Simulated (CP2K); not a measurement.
# GFN2-xTB run of SnNH3F2 (SMILES [NH2][SnH]([F])[F])

Aim: the energy difference between two shapes of SnNH3F2 at GFN2-xTB, from 2 runs. 

The calculation is run with CP2K 2026.2.

**1. The structure to begin with**

SnNH3F2: 7 atoms, total charge 0, spin state singlet. SMILES: `[NH2][SnH]([F])[F]`. The shape is that of a PBE0-D4/def2-TZVP optimisation. This is one conformer, not always the lowest.

Bond lengths: N1–Sn2 1.988 Å, Sn2–F3 1.906 Å, Sn2–F4 1.907 Å, N1–H5 1.011 Å, N1–H6 1.011 Å, Sn2–H7 1.695 Å. Angles: N1–Sn2–F3 104.1°, N1–Sn2–F4 104.0°, F3–Sn2–F4 106.9°, N1–Sn2–H7 126.8°, F3–Sn2–H7 106.8°, F4–Sn2–H7 106.9°, Sn2–N1–H5 115.0°, Sn2–N1–H6 115.0°, H5–N1–H6 109.3°.

**2. A single-point energy at GFN2-xTB**

job.inp

```
&GLOBAL
  PROJECT job
  RUN_TYPE ENERGY
  PRINT_LEVEL MEDIUM
&END GLOBAL
&FORCE_EVAL
  METHOD Quickstep
  &DFT
    ! Quickstep
    &QS
      METHOD XTB
      EPS_DEFAULT 1.0E-10
      &XTB
        GFN_TYPE TBLITE
        &TBLITE
          METHOD GFN2
        &END TBLITE
        CHECK_ATOMIC_CHARGES F
      &END XTB
    &END QS
    ! isolated system
    &POISSON
      PERIODIC NONE
      POISSON_SOLVER ANALYTIC
    &END POISSON
    ! SCF settings
    &SCF
      SCF_GUESS ATOMIC
      EPS_SCF 1.0E-07
      MAX_SCF 150
      ADDED_MOS 8
      &DIAGONALIZATION
        ALGORITHM STANDARD
      &END DIAGONALIZATION
      &MIXING
        METHOD DIRECT_P_MIXING
        ALPHA 0.4
      &END MIXING
    &END SCF
    ! extra output
    &PRINT
      &MOMENTS
        PERIODIC F
        REFERENCE COM
        MAX_MOMENT 1
      &END MOMENTS
      &MO ON
        ENERGIES T
        OCCUPATION_NUMBERS T
        NDIGITS 6
        &EACH
          QS_SCF 0
        &END EACH
        ADD_LAST NUMERIC
      &END MO
      &HIRSHFELD OFF
      &END HIRSHFELD
    &END PRINT
  &END DFT
  ! structure
  &SUBSYS
    ! vacuum box
    &CELL
      ABC 19.3 19.8 18.7
      PERIODIC NONE
    &END CELL
    &COORD
      N      8.460800    10.957300     8.911700
      Sn     9.799500     9.488200     8.850500
      F     10.202400     9.149500    10.682900
      F      8.810300     7.987300     8.215100
      H      8.783800    11.812700     9.343200
      H      8.024100    11.173700     8.025900
      H     11.275900     9.493500     8.017100
    &END COORD
  &END SUBSYS
&END FORCE_EVAL
```

On the command line:

```sh
OMP_NUM_THREADS=1 cp2k.psmp job.inp > job.out
```

The program printed:

```text
CP2K| version string:                                       CP2K version 2026.2
[...]
 GLOBAL| Method name                                                        CP2K
[...]
 GLOBAL| Run type                                                         ENERGY
[...]
                             - Atoms:                                          7
[...]
                             - Spherical basis functions:                     24
[...]
 Number of electrons:                                                         26
[...]
  *** SCF run converged in    29 steps ***
[...]
  Fermi energy:                                                -0.31545096762678
[...]
 TB_DIPOLE| Moment [Debye]          0.92750599       3.77480091      -2.31243937
 TB_DIPOLE| Derivative [a.u.]       0.00000000       0.00000000       0.00000000
[...]
 ENERGY| Total FORCE_EVAL ( QS ) energy [hartree]            -16.035569461131868
[...]
```

It took 0.26 s on 1 thread of Arm Neoverse V2, shared host.

**3. The distorted shape at the same level**

mol.inp

```
&FORCE_EVAL
  METHOD Quickstep
  &DFT
    ! Quickstep
    &QS
      METHOD XTB
      EPS_DEFAULT 1.0E-10
      &XTB
        GFN_TYPE TBLITE
        &TBLITE
          METHOD GFN2
        &END
        CHECK_ATOMIC_CHARGES F
      &END
    &END
    ! cluster boundary conditions
    &POISSON
      PERIODIC NONE
      POISSON_SOLVER ANALYTIC
    &END
    &SCF
      SCF_GUESS ATOMIC
      EPS_SCF 1.0E-07
      MAX_SCF 150
      ADDED_MOS 8
      &DIAGONALIZATION
        ALGORITHM STANDARD
      &END
      &MIXING
        METHOD DIRECT_P_MIXING
        ALPHA 0.4
      &END
    &END
    ! extra output
    &PRINT
      &MOMENTS
        PERIODIC F
        REFERENCE COM
        MAX_MOMENT 1
      &END
      &MO ON
        ENERGIES T
        OCCUPATION_NUMBERS T
        NDIGITS 6
        &EACH
          QS_SCF 0
        &END
        ADD_LAST NUMERIC
      &END
      &HIRSHFELD OFF
      &END
    &END
  &END
  &SUBSYS
    ! vacuum box
    &CELL
      ABC 19.2 19.9 18.9
      PERIODIC NONE
    &END
    &COORD
      N      8.278643    10.922974     9.277292
      Sn     9.787466     9.497658     9.107798
      F     10.190571     9.218128    10.897250
      F      8.686805     8.021734     8.474501
      H      8.722647    11.878266     9.477065
      H      7.977590    11.062804     8.161158
      H     11.222410     9.673280     8.002750
    &END
  &END
&END
&GLOBAL
  PROJECT_NAME mol
  RUN_TYPE ENERGY
  PRINT_LEVEL MEDIUM
&END
```

On the command line:

```sh
OMP_NUM_THREADS=1 cp2k.psmp -i mol.inp -o mol.out
```

The program printed:

```text
CP2K| version string:                                       CP2K version 2026.2
[...]
 GLOBAL| Method name                                                        CP2K
[...]
 GLOBAL| Run type                                                         ENERGY
[...]
                             - Atoms:                                          7
[...]
                             - Spherical basis functions:                     24
[...]
 Number of electrons:                                                         26
[...]
  *** SCF run converged in    32 steps ***
[...]
  Fermi energy:                                                -0.34828645383660
[...]
 TB_DIPOLE| Moment [Debye]          1.25608057       3.58932887      -2.26874582
 TB_DIPOLE| Derivative [a.u.]       0.00000000       0.00000000       0.00000000
[...]
 ENERGY| Total FORCE_EVAL ( QS ) energy [hartree]            -16.014976492943973
[...]
```

It took 0.26 s on 1 thread of Arm Neoverse V2, shared host.

**4. Outcome**

Level: GFN2-xTB.

```
                                                  quantity         value
                                 first shape: total energy  -16.03557 Eh
    first shape: dipole moment (from atomic charges alone)        4.52 D
                                  first shape: HOMO energy     -11.93 eV
                                  first shape: LUMO energy      -7.69 eV
                                first shape: HOMO–LUMO gap       4.24 eV
                             distorted shape: total energy  -16.01498 Eh
distorted shape: dipole moment (from atomic charges alone)        4.43 D
                              distorted shape: HOMO energy     -12.17 eV
                              distorted shape: LUMO energy      -8.58 eV
                            distorted shape: HOMO–LUMO gap       3.59 eV
                    energy change with the atoms displaced      0.560 eV
```

**Reading.** With the atoms displaced the energy rises by 0.56 eV (54.1 kJ/mol). The first shape isn't relaxed at this level, so the change isn't measured from a minimum. The dipole (first shape) comes from point charges on the atoms alone, without atomic dipoles, so it is partial. The dipole (distorted shape) comes from point charges on the atoms alone, without atomic dipoles, so it is partial.
